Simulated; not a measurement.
# KGe3: which structure is lowest, part 2 of 3

2 trial structures of KGe3 are relaxed, then compared.

DFT PBE, scalar-relativistic, plane waves, PAW. Earlier steps stand in the parts before.

### 6 The relaxation (candidate B)

input.yaml reads:

```yaml
crystal:
  lattice:
    - [0.0, 3.7165153433, 3.7165153433]
    - [3.7165153433, 0.0, 3.7165153433]
    - [3.7165153433, 3.7165153433, 0.0]
  atoms:
    - { symbol: K, position: [0.0, 0.0, 0.0] }
    - { symbol: Ge, position: [0.5, 0.5, 0.5] }
    - { symbol: Ge, position: [0.25, 0.25, 0.25] }
    - { symbol: Ge, position: [0.75, 0.75, 0.75] }
basis:
  ecutwfc: 420
kpoints:
  mp_grid: { grid: [12, 12, 12] }
hamiltonian:
  xc: pbe
scf:
  occupations: { method: gaussian, width: 0.1 }
output:
  forces: true
  stress: true
  eigenvalues: true
relax:
  adjacent_minimum: "off"
  f_tol: 0.01
  max_steps: 80
  cell: { stress_tol: 0.05 }
```

Launch:

```console
dft run input.yaml --threads 1 --pin off --max-ram 2560MiB --backend cpu --events-out ev --progress --plain --runs-dir out
```

The log of the run:

```text
Warning: RAYON_NUM_THREADS=1 ignored (pool sized by the plan → 1); use --threads N
Engine: dft, x86_64-unknown-linux-gnu
Pseudopotentials: kind: paw
Pseudopotential: K, paw, valence charge 9, recommended cutoff 420 eV (normal), K.paw
Pseudopotential: Ge, paw, valence charge 14, recommended cutoff 420 eV (normal), Ge.paw
Functional definition: PBE
  parameter kappa = 0.804
  parameter beta = 0.06672455060314922
  exchange = pbe_x(kappa = kappa, mu = beta*pi^2/3)
  correlation = pbe_c(beta = beta)
Crystal: 4 atoms, lattice volume = 102.669 Å³
Basis set: ecut = 420 eV, 1989 PW (Γ), exchange–correlation on 72×72×72 points (8 copies of the dense FFT grid, shifted against one another)
Bands: 31, of which v1, the nominal top of the filled ones, is band 26 counted from 1 (25 counted from 0)
Symmetry: 48 space group operations
Space group: Fm-3m (ITA 225), of the structure as read, at distance tolerance 4.7e-5 Å
k-points: 72 of 1728
Non-local potential: K, projectors of the file, l = 0: 3, l = 1: 2, l = 2: 2
Non-local potential: Ge, projectors of the file, l = 0: 2, l = 1: 2, l = 2: 3, l = 3: 1
PAW form: soft (Blöchl's): semilocal exchange-correlation on the pseudo side does not see the compensation charge
PAW one-centre angular grid: K, 110 points (default); XC on 64 Gauss nodes
PAW one-centre angular grid: Ge, 590 points (default); XC on 64 Gauss nodes
Initial density: superposition of atomic densities (neutral atoms: chi_scale 0, normalization atom), corrected by the library's trained network
Initial wavefunctions: pseudopotential atomic-orbital guess
Functional: x = pbe(κ = 0.804, μ = 0.2195149727645171), c = pbe(β = 0.06672455060314922)
SCF iter   1: F=—  HF=-14421.151223 eV  |F-HF|=—  |Δ(HF+E_count)|=         —  Δρ=1.64e-3  dr2=8.55e-3  ethr=1.77e-3  ⟨swp⟩=6.7  Hψ=9012  notcnv=0
preconditioner: auto → Kerker (q_TF=auto, 2.428 Å⁻¹)  [metal: Δε(μ)=0.017 eV  Ē_g=20.168 eV  σ=0.100 eV  W_gap=0.09  n_scr=26 (ndim 8)  ℏωp=25.7 eV  f_vac=0.000  D(μ)=2.89/eV (n_scr^D=14)]
SCF iter   2: F=—  HF=-14421.147409 eV  |F-HF|=—  |Δ(HF+E_count)|=   3.81e-3  Δρ=9.31e-4  dr2=2.63e-3  ethr=1.68e-5  ⟨swp⟩=1.9  Hψ=2940  notcnv=0
SCF iter   3: F=—  HF=-14421.146992 eV  |F-HF|=—  |Δ(HF+E_count)|=   4.16e-4  Δρ=3.42e-4  dr2=1.31e-4  ethr=5.15e-6  ⟨swp⟩=2.0  Hψ=3243  notcnv=0
SCF iter   4: F=—  HF=-14421.146901 eV  |F-HF|=—  |Δ(HF+E_count)|=   9.17e-5  Δρ=1.30e-4  dr2=1.76e-5  ethr=2.56e-7  ⟨swp⟩=2.7  Hψ=4137  notcnv=0
SCF iter   5: F=—  HF=-14421.146924 eV  |F-HF|=—  |Δ(HF+E_count)|=   2.35e-5  Δρ=4.70e-5  dr2=2.89e-6  ethr=3.45e-8  ⟨swp⟩=2.2  Hψ=3229  notcnv=0
SCF iter   6: F=—  HF=-14421.146925 eV  |F-HF|=—  |Δ(HF+E_count)|=   8.44e-7  Δρ=2.14e-5  dr2=4.66e-7  ethr=5.67e-9  ⟨swp⟩=2.0  Hψ=3965  notcnv=0
SCF iter   7: F=—  HF=-14421.146925 eV  |F-HF|=—  |Δ(HF+E_count)|=   2.21e-7  Δρ=1.01e-5  dr2=1.12e-7  ethr=1.96e-10  ⟨swp⟩=6.7  Hψ=9408  notcnv=0
SCF iter   8: F=-14421.146925 eV  HF=-14421.146925 eV  |F-HF|=8.27e-9  |Δ(HF+E_count)|=   4.90e-8  Δρ=2.86e-6  dr2=1.94e-8  ethr=1.96e-10  ⟨swp⟩=4.0  Hψ=6384  notcnv=0
SCF 1 converged in 8 iterations: F = -14421.146925 eV  dr2 = 1.94e-8
relax step   1: F+E_penalty+E_count = -14421.14692461 eV  Δ(F+E_penalty+E_count) = +0.000e0 eV  max|allowed force component| = 3.932e-17 eV/Å  Δτ_max = 0.0000 Å  P = -3.038 GPa  Ω = 102.669 Å³  (8 SCF iters, dr2 threshold 1.00e-7 eV, accepted)
Crystal: 4 atoms, lattice volume = 95.127 Å³
Basis set: ecut = 420 eV, 1837 PW (Γ), exchange–correlation on 72×72×72 points (8 copies of the dense FFT grid, shifted against one another)
Initial density: handed on by an earlier stage of this run
Initial wavefunctions: those handed on with the density
iter 1 solved again at ethr=3.70e-6 eV; its pass at ethr=3.10e-3 eV (dr2=1.89e-3 eV) is discarded
SCF iter   1: F=—  HF=-14421.243503 eV  |F-HF|=—  |Δ(HF+E_count)|=         —  Δρ=1.38e-3  dr2=1.92e-3  ethr=3.70e-6  ⟨swp⟩=1.4  Hψ=12304  notcnv=0
preconditioner: auto → Kerker (q_TF=auto, 2.459 Å⁻¹)  [metal: Δε(μ)=0.022 eV  Ē_g=20.292 eV  σ=0.100 eV  W_gap=0.12  n_scr=26 (ndim 8)  ℏωp=26.7 eV  f_vac=0.000  D(μ)=2.58/eV (n_scr^D=14)]
SCF iter   2: F=—  HF=-14421.243251 eV  |F-HF|=—  |Δ(HF+E_count)|=   2.52e-4  Δρ=8.69e-4  dr2=6.49e-4  ethr=3.70e-6  ⟨swp⟩=2.1  Hψ=3280  notcnv=0
SCF iter   3: F=—  HF=-14421.243228 eV  |F-HF|=—  |Δ(HF+E_count)|=   2.28e-5  Δρ=2.44e-4  dr2=5.57e-5  ethr=1.27e-6  ⟨swp⟩=2.0  Hψ=3294  notcnv=0
SCF iter   4: F=—  HF=-14421.243222 eV  |F-HF|=—  |Δ(HF+E_count)|=   6.07e-6  Δρ=7.89e-5  dr2=6.40e-6  ethr=1.09e-7  ⟨swp⟩=2.0  Hψ=4017  notcnv=0
SCF iter   5: F=-14421.243224 eV  HF=-14421.243224 eV  |F-HF|=1.99e-7  |Δ(HF+E_count)|=   2.27e-6  Δρ=1.48e-5  dr2=3.65e-7  ethr=7.84e-10  ⟨swp⟩=3.4  Hψ=8566  notcnv=0
SCF 2 converged in 5 iterations: F = -14421.243224 eV  dr2 = 3.65e-7
relax step   2: F+E_penalty+E_count = -14421.24322396 eV  Δ(F+E_penalty+E_count) = -9.630e-2 eV  max|allowed force component| = 2.706e-16 eV/Å  Δτ_max = 0.0000 Å  P = -0.873 GPa  Ω = 95.127 Å³  energy of the carried Pulay correction = +8.058e-4 eV  (5 SCF iters, dr2 threshold 4.00e-7 eV, accepted)
Crystal: 4 atoms, lattice volume = 92.392 Å³
Basis set: ecut = 420 eV, 1807 PW (Γ), exchange–correlation on 72×72×72 points (8 copies of the dense FFT grid, shifted against one another)
iter 1 solved again at ethr=5.56e-7 eV; its pass at ethr=3.10e-3 eV (dr2=2.84e-4 eV) is discarded
SCF iter   1: F=—  HF=-14421.249793 eV  |F-HF|=—  |Δ(HF+E_count)|=         —  Δρ=5.73e-4  dr2=2.93e-4  ethr=5.56e-7  ⟨swp⟩=2.0  Hψ=11315  notcnv=0
preconditioner: auto → Kerker (q_TF=auto, 2.471 Å⁻¹)  [metal: Δε(μ)=0.036 eV  Ē_g=20.379 eV  σ=0.100 eV  W_gap=0.20  n_scr=14 (ndim 8)  ℏωp=27.0 eV  f_vac=0.000  D(μ)=2.35/eV (n_scr^D=14)]
SCF iter   2: F=—  HF=-14421.249771 eV  |F-HF|=—  |Δ(HF+E_count)|=   2.25e-5  Δρ=3.64e-4  dr2=1.00e-4  ethr=5.56e-7  ⟨swp⟩=2.1  Hψ=3284  notcnv=0
SCF iter   3: F=—  HF=-14421.249776 eV  |F-HF|=—  |Δ(HF+E_count)|=   5.23e-6  Δρ=1.05e-4  dr2=9.70e-6  ethr=1.96e-7  ⟨swp⟩=2.0  Hψ=3285  notcnv=0
SCF iter   4: F=—  HF=-14421.249773 eV  |F-HF|=—  |Δ(HF+E_count)|=   2.95e-6  Δρ=3.42e-5  dr2=1.64e-6  ethr=1.90e-8  ⟨swp⟩=2.0  Hψ=4015  notcnv=0
SCF iter   5: F=-14421.249773 eV  HF=-14421.249773 eV  |F-HF|=1.79e-7  |Δ(HF+E_count)|=   2.08e-7  Δρ=9.36e-6  dr2=2.07e-7  ethr=7.84e-10  ⟨swp⟩=5.0  Hψ=8240  notcnv=0
SCF 3 converged in 5 iterations: F = -14421.249773 eV  dr2 = 2.07e-7
relax step   3: F+E_penalty+E_count = -14421.24977320 eV  Δ(F+E_penalty+E_count) = -6.549e-3 eV  max|allowed force component| = 2.614e-16 eV/Å  Δτ_max = 0.0000 Å  P = +0.169 GPa  Ω = 92.392 Å³  energy of the carried Pulay correction = +1.113e-3 eV  (5 SCF iters, dr2 threshold 4.00e-7 eV, accepted)
Crystal: 4 atoms, lattice volume = 92.825 Å³
iter 1 solved again at ethr=8.22e-8 eV; its pass at ethr=3.10e-3 eV (dr2=4.19e-5 eV) is discarded
SCF iter   1: F=—  HF=-14421.249939 eV  |F-HF|=—  |Δ(HF+E_count)|=         —  Δρ=9.05e-5  dr2=8.28e-6  ethr=8.22e-8  ⟨swp⟩=2.0  Hψ=10840  notcnv=0
preconditioner: auto → Kerker (q_TF=auto, 2.469 Å⁻¹)  [metal: Δε(μ)=0.039 eV  Ē_g=20.380 eV  σ=0.100 eV  W_gap=0.22  n_scr=14 (ndim 8)  ℏωp=27.0 eV  f_vac=0.000  D(μ)=2.40/eV (n_scr^D=14)]
SCF iter   2: F=—  HF=-14421.249943 eV  |F-HF|=—  |Δ(HF+E_count)|=   3.83e-6  Δρ=5.76e-5  dr2=2.83e-6  ethr=1.62e-8  ⟨swp⟩=2.0  Hψ=2779  notcnv=0
SCF iter   3: F=—  HF=-14421.249943 eV  |F-HF|=—  |Δ(HF+E_count)|=   1.15e-7  Δρ=1.59e-5  dr2=2.20e-7  ethr=5.54e-9  ⟨swp⟩=2.0  Hψ=3294  notcnv=0
SCF iter   4: F=-14421.249943 eV  HF=-14421.249943 eV  |F-HF|=4.58e-10  |Δ(HF+E_count)|=   8.04e-8  Δρ=5.24e-6  dr2=2.75e-8  ethr=1.41e-10  ⟨swp⟩=4.1  Hψ=7335  notcnv=0
SCF 4 converged in 4 iterations: F = -14421.249943 eV  dr2 = 2.75e-8
relax step   4: F+E_penalty+E_count = -14421.24994274 eV  Δ(F+E_penalty+E_count) = -1.695e-4 eV  max|allowed force component| = 2.706e-16 eV/Å  Δτ_max = 0.0000 Å  P = -0.007 GPa  Ω = 92.825 Å³  energy of the carried Pulay correction = +1.064e-3 eV  (4 SCF iters, dr2 threshold 7.17e-8 eV, accepted)
Initial wavefunctions: pseudopotential atomic-orbital guess (no wavefunctions were taken with the density)
iter 1 solved again at ethr=1.05e-7 eV; its pass at ethr=3.10e-3 eV (dr2=5.37e-5 eV) is discarded
SCF iter   1: F=—  HF=-14421.248761 eV  |F-HF|=—  |Δ(HF+E_count)|=         —  Δρ=5.20e-5  dr2=5.41e-7  ethr=1.05e-7  ⟨swp⟩=3.0  Hψ=14296  notcnv=0
preconditioner: auto → Kerker (q_TF=auto, 2.469 Å⁻¹)  [metal: Δε(μ)=0.039 eV  Ē_g=20.378 eV  σ=0.100 eV  W_gap=0.22  n_scr=14 (ndim 8)  ℏωp=27.0 eV  f_vac=0.000  D(μ)=2.40/eV (n_scr^D=14)]
SCF iter   2: F=—  HF=-14421.248765 eV  |F-HF|=—  |Δ(HF+E_count)|=   3.74e-6  Δρ=4.78e-5  dr2=9.37e-7  ethr=1.06e-9  ⟨swp⟩=2.0  Hψ=4048  notcnv=0
SCF iter   3: F=—  HF=-14421.248765 eV  |F-HF|=—  |Δ(HF+E_count)|=   3.92e-7  Δρ=1.91e-5  dr2=1.70e-7  ethr=1.06e-9  ⟨swp⟩=2.9  Hψ=3920  notcnv=0
SCF iter   4: F=—  HF=-14421.248765 eV  |F-HF|=—  |Δ(HF+E_count)|=   5.06e-8  Δρ=2.53e-6  dr2=6.11e-9  ethr=3.34e-10  ⟨swp⟩=3.0  Hψ=3847  notcnv=0
SCF iter   5: F=—  HF=-14421.248765 eV  |F-HF|=—  |Δ(HF+E_count)|=   2.91e-9  Δρ=4.50e-7  dr2=3.65e-10  ethr=1.20e-11  ⟨swp⟩=2.0  Hψ=4016  notcnv=0
SCF iter   6: F=—  HF=-14421.248765 eV  |F-HF|=—  |Δ(HF+E_count)|=  1.24e-10  Δρ=1.51e-7  dr2=5.93e-11  ethr=1.00e-12  ⟨swp⟩=2.1  Hψ=2590  notcnv=0
SCF iter   7: F=-14421.248765 eV  HF=-14421.248765 eV  |F-HF|=1.46e-11  |Δ(HF+E_count)|=  1.09e-11  Δρ=7.63e-8  dr2=5.82e-12  ethr=1.00e-12  ⟨swp⟩=4.0  Hψ=6830  notcnv=0
SCF 5 converged in 7 iterations: F = -14421.248765 eV  dr2 = 5.82e-12
relax step   5: F+E_penalty+E_count = -14421.24876535 eV  Δ(F+E_penalty+E_count) = +1.177e-3 eV  max|allowed force component| = 2.267e-16 eV/Å  Δτ_max = 0.0000 Å  P = -0.002 GPa  Ω = 92.825 Å³  stress off target by 2.26e-3 GPa  SCF on the basis re-selected at this cell (its energy is not comparable with the rows above)  (7 SCF iters)
basis re-selected at this cell: Δ(F+E_penalty+E_count) = +1.177e-3 eV, ΔP = +0.005 GPa vs the last step (what re-selecting the basis moved, of the pressure what is left beyond the Pulay correction that the steps carried, after the strain that the cell walked since its last selection, with what the two solves' SCF thresholds leave and, on support functions, any second-order correction that the steps lacked; it is no measure of the basis error at this ecutwfc). This SCF's stress stands 2.26e-3 GPa from its target on what of the cell is left free (relax.cell.stress_tol is 5.00e-2 GPa) and its largest allowed force component is 2.27e-16 eV/Å (relax.f_tol is 1.00e-2 eV/Å): within both
SCF converged after 7 iterations
Free energy (F): -14421.248765 eV
Harris-Foulkes:  -14421.248765 eV  (|F-HF|=1.46e-11)
Internal energy: -14421.236783 eV  (E = F + TS)
E sigma→0 (E₀):  -14421.242774 eV
Entropy (-TS):   -0.011983 eV (-2.996 meV/atom)
Fermi energy:    8.466048 eV
--- Per-component energies (eV) ---
  E_band       = -518.054036
  E_kinetic    = 583.254307
  E_local      = -7466.096188  (includes V_loc(G=0)·N_el)
  E_nonlocal   = 1256.497834
  E_hartree    = 3205.005991
  E_xc         = -360.343003
  E_vxc        = -356.212264  (∫ρ·V_xc dr)
  E_paw        = -6829.344069  (= ΣΔE_a)
  E_vpaw       = -945.510773  (= ΣTr[D̂ρ^β])
  E_aug_tail   = 0.001105  (compensation charges beyond the density's cutoff)
  E_ewald      = -4810.212760
  E_smearing   = -0.011983  (= −TS)
  E_closure    = -0.000000  (closes the sum)
  Σ components = -14421.248765   (vs F -14421.248765, Δ=0.00e0)
--- Forces (eV/Å), atoms counted from 1 ---
  atom   1  K      0.00000000    -0.00000000     0.00000000
  atom   2  Ge     0.00000000    -0.00000000     0.00000000
  atom   3  Ge    -0.00000000     0.00000000     0.00000000
  atom   4  Ge     0.00000000    -0.00000000    -0.00000000
  max |Σ_I F_I| component: 9.25e-17 eV/Å
--- Stress (GPa, compression-positive) ---
       -0.002257      -0.000000      -0.000000
       -0.000000      -0.002257      -0.000000
       -0.000000      -0.000000      -0.002257
  P = ⅓ Tr σ = -0.0023 GPa (-0.023 kbar)
--- Band table (eV; the first three rows and the last of 72) ---
  k-point 0: bands = ["-21.9676", "-16.3775", "-16.3775", "-16.3762", "-16.3762", "-16.3762", "-16.3691", "-16.3691", "-16.3691", "-16.3518", "-16.3518", "-16.1902", "-16.1902", "-16.1877", "-16.1877", "-16.1877", "-5.5808", "-5.5808", "-5.5808", "-2.3950", "2.0669", "3.6326", "6.6780", "6.6780", "6.6780", "7.5582", "7.5582", "7.5582", "11.5619", "11.5619", "11.5619"]
  k-point 1: bands = ["-21.9674", "-16.3771", "-16.3771", "-16.3764", "-16.3761", "-16.3761", "-16.3692", "-16.3692", "-16.3687", "-16.3522", "-16.3522", "-16.1903", "-16.1903", "-16.1878", "-16.1876", "-16.1876", "-5.5956", "-5.5817", "-5.5817", "-2.3261", "1.9753", "3.4860", "6.5501", "6.6141", "6.6141", "7.6126", "7.6126", "8.1122", "11.3366", "11.3614", "11.3614"]
  k-point 2: bands = ["-21.9669", "-16.3764", "-16.3762", "-16.3762", "-16.3754", "-16.3754", "-16.3694", "-16.3694", "-16.3680", "-16.3535", "-16.3535", "-16.1905", "-16.1905", "-16.1881", "-16.1873", "-16.1873", "-5.6344", "-5.5844", "-5.5844", "-2.1276", "1.7165", "3.1233", "6.4625", "6.4625", "6.6399", "7.7437", "7.7437", "9.1458", "10.8782", "11.1876", "11.1876"]
  k-point 71: bands = ["-21.9639", "-16.3743", "-16.3735", "-16.3735", "-16.3731", "-16.3719", "-16.3703", "-16.3703", "-16.3678", "-16.3574", "-16.3574", "-16.1918", "-16.1914", "-16.1877", "-16.1877", "-16.1849", "-5.6914", "-5.6914", "-5.6313", "0.2081", "0.4049", "0.4049", "4.6459", "7.0766", "7.0766", "8.5467", "10.7355", "10.7403", "11.1037", "12.0517", "12.0517"]
--- Relaxed structure (4 steps of the walk, 4 accepted, 1 SCFs on fresh bases) ---
  F+E_penalty+E_count = -14421.24876535 eV   max|allowed force component| = 2.267e-16 eV/Å   (the final SCF, on the basis selected at the relaxed cell)
  cell:  # Å, volume = 92.8254 Å³
    - [1.6973958084583434e-33, 3.593730778365486, 3.593730778365486]
    - [3.593730778365486, 1.0190744065791175e-33, 3.593730778365486]
    - [3.593730778365486, 3.593730778365486, -1.716503453581702e-33]
  atoms:
    - { symbol: K, position: [6.082877444800412e-34, -3.7995211194310733e-34, -2.5485333454255304e-34] }
    - { symbol: Ge, position: [0.5, 0.5, 0.5] }
    - { symbol: Ge, position: [0.25, 0.25, 0.25] }
    - { symbol: Ge, position: [0.7500000000000001, 0.7500000000000001, 0.7500000000000001] }
```

Run time: 1.8 min. Hardware: 1 thread of Intel Xeon Platinum 8259CL at 2.50GHz (Skylake/Cascade Lake), shared host; peak memory 0.54 GiB.

Relaxation path:

| step | E - E(step 1) (eV/cell) | largest force component (eV/Å) | pressure (GPa) | volume (Å³) |
| --- | --- | --- | --- | --- |
| 1 | 0.0000 | 0.0000 | -3.04 | 102.67 |
| 2 | -0.0963 | 0.0000 | -0.87 | 95.13 |
| 3 | -0.1028 | 0.0000 | 0.17 | 92.39 |
| 4 | -0.1030 | 0.0000 | -0.01 | 92.83 |
| 5 | -0.1018 | 0.0000 | 0.00 | 92.83 |

Step 1 is the start. Step 5 repeats the geometry before it on a plane-wave basis chosen anew for that cell, so its energy need not be comparable with the rows above.

Lengths and angles in the start's conventional setting:

|  | before | after | change |
| --- | --- | --- | --- |
| a (Å) | 7.433 | 7.187 | -3.3 % |
| b (Å) | 7.433 | 7.187 | -3.3 % |
| c (Å) | 7.433 | 7.187 | -3.3 % |
| volume (Å³/atom) | 25.67 | 23.21 | -9.6 % |
| shortest distance (Å) | 3.219 | 3.112 | -3.3 % |
| space group (0.01 Å) | Fm-3m | Fm-3m | same |

Forces and stress were held to the start's 48 operations: a distortion of lower symmetry was not tested.

### 7 Relaxation repeated from the new cell (candidate B)

Edit input.yaml of step 6 so:

```diff
@@ -2,5 +2,5 @@
   lattice:
-    - [0.0, 3.7165153433, 3.7165153433]
-    - [3.7165153433, 0.0, 3.7165153433]
-    - [3.7165153433, 3.7165153433, 0.0]
+    - [0.0, 3.5937307784, 3.5937307784]
+    - [3.5937307784, 0.0, 3.5937307784]
+    - [3.5937307784, 3.5937307784, 0.0]
   atoms:
```

Launch:

```console
dft run input.yaml --threads 1 --pin off --max-ram 2560MiB --backend cpu --events-out ev --progress --plain --runs-dir out
```

The log of the run, shortened:

```text
Warning: RAYON_NUM_THREADS=1 ignored (pool sized by the plan → 1); use --threads N
[...]
[... 4 set-up lines as earlier in the session ...]
[...]
Crystal: 4 atoms, lattice volume = 92.825 Å³
[...]
  F+E_penalty+E_count = -14421.24876535 eV   max|allowed force component| = 2.313e-17 eV/Å   (the final SCF, on the basis selected at the relaxed cell)
  cell:  # Å, volume = 92.8254 Å³
    - [0.0, 3.5937307784, 3.5937307784]
    - [3.5937307784, 0.0, 3.5937307784]
    - [3.5937307784, 3.5937307784, 0.0]
  atoms:
    - { symbol: K, position: [0.0, 0.0, 0.0] }
    - { symbol: Ge, position: [0.5, 0.5, 0.5] }
    - { symbol: Ge, position: [0.25, 0.25, 0.25] }
    - { symbol: Ge, position: [0.7500000000000001, 0.7500000000000001, 0.7500000000000001] }
```

Wall time 44 s (1 thread of Intel Xeon Platinum 8259CL at 2.50GHz (Skylake/Cascade Lake), shared host); peak memory 0.52 GiB.

The steps of the relaxation:

```
step  energy from step 1 (eV/cell)  largest force component (eV/Å)  pressure (GPa)  volume (Å³)
   1                        0.0000                          0.0000            0.00        92.83
   2                        0.0000                          0.0000            0.00        92.83
```

Step 1 is the start. Step 2 repeats the geometry before it on a plane-wave basis chosen anew for that cell, so its energy need not be comparable with the rows above.

Lengths and angles in the start's conventional setting:

|  | before | after | change |
| --- | --- | --- | --- |
| a (Å) | 7.187 | 7.187 | 0.0 % |
| b (Å) | 7.187 | 7.187 | 0.0 % |
| c (Å) | 7.187 | 7.187 | 0.0 % |
| volume (Å³/atom) | 23.21 | 23.21 | 0.0 % |
| shortest distance (Å) | 3.112 | 3.112 | 0.0 % |
| space group (0.01 Å) | Fm-3m | Fm-3m | same |

Forces and stress were held to the start's 48 operations: a distortion of lower symmetry was not tested.

### 8 Reference for the rattle test (candidate B)

input.yaml reads:

```yaml
crystal:
  lattice:
    - [0.0, 3.5937307784, 3.5937307784]
    - [3.5937307784, 3.5937307784, 0.0]
    - [-3.5937307784, 7.1874615568, -3.5937307784]
  atoms:
    - { symbol: K, position: [0.0, 0.0, 0.0] }
    - { symbol: K, position: [0.5, 0.5, 0.5] }
    - { symbol: Ge, position: [0.75, 0.75, 0.75] }
    - { symbol: Ge, position: [0.25, 0.25, 0.25] }
    - { symbol: Ge, position: [0.375, 0.375, 0.875] }
    - { symbol: Ge, position: [0.875, 0.875, 0.375] }
    - { symbol: Ge, position: [0.125, 0.125, 0.625] }
    - { symbol: Ge, position: [0.625, 0.625, 0.125] }
basis:
  ecutwfc: 420
kpoints:
  mp_grid: { grid: [6, 6, 6] }
hamiltonian:
  xc: pbe
scf:
  occupations: { method: gaussian, width: 0.1 }
output:
  forces: true
  stress: true
  eigenvalues: true
```

Launch:

```console
dft run input.yaml --threads 1 --pin off --max-ram 2560MiB --backend cpu --events-out ev --progress --plain --runs-dir out
```

The log of the run, shortened:

```text
[...]
SCF converged after 8 iterations
Free energy (F): -28842.533149 eV
[...]
E sigma→0 (E₀):  -28842.524127 eV
Entropy (-TS):   -0.018043 eV (-2.255 meV/atom)
Fermi energy:    8.485571 eV
[...]
--- Forces (eV/Å), atoms counted from 1 ---
  atom   1  K      0.00000000     0.00000000    -0.00000000
  atom   2  K      0.00000000     0.00000000    -0.00000000
  atom   3  Ge     0.00000000     0.00000000     0.00000000
[...]
  atom   5  Ge     0.00550839    -0.00550839     0.00550839
  atom   6  Ge     0.00550839    -0.00550839     0.00550839
  atom   7  Ge    -0.00550839     0.00550839    -0.00550839
  atom   8  Ge    -0.00550839     0.00550839    -0.00550839
[...]
--- Stress (GPa, compression-positive) ---
       -0.024715      -0.008377       0.008377
       -0.008377      -0.024715      -0.008377
        0.008377      -0.008377      -0.024715
  P = ⅓ Tr σ = -0.0247 GPa (-0.247 kbar)
--- Band table (eV; the first three rows and the last of 32) ---
[...]
```

It took 34 s on 1 thread of Intel Xeon Platinum 8259CL at 2.50GHz (Skylake/Cascade Lake), shared host; peak memory 0.63 GiB.

The cell is 2 times the relaxed one, so that distortions of longer period can show.

(Continued in part 3 of 3.)
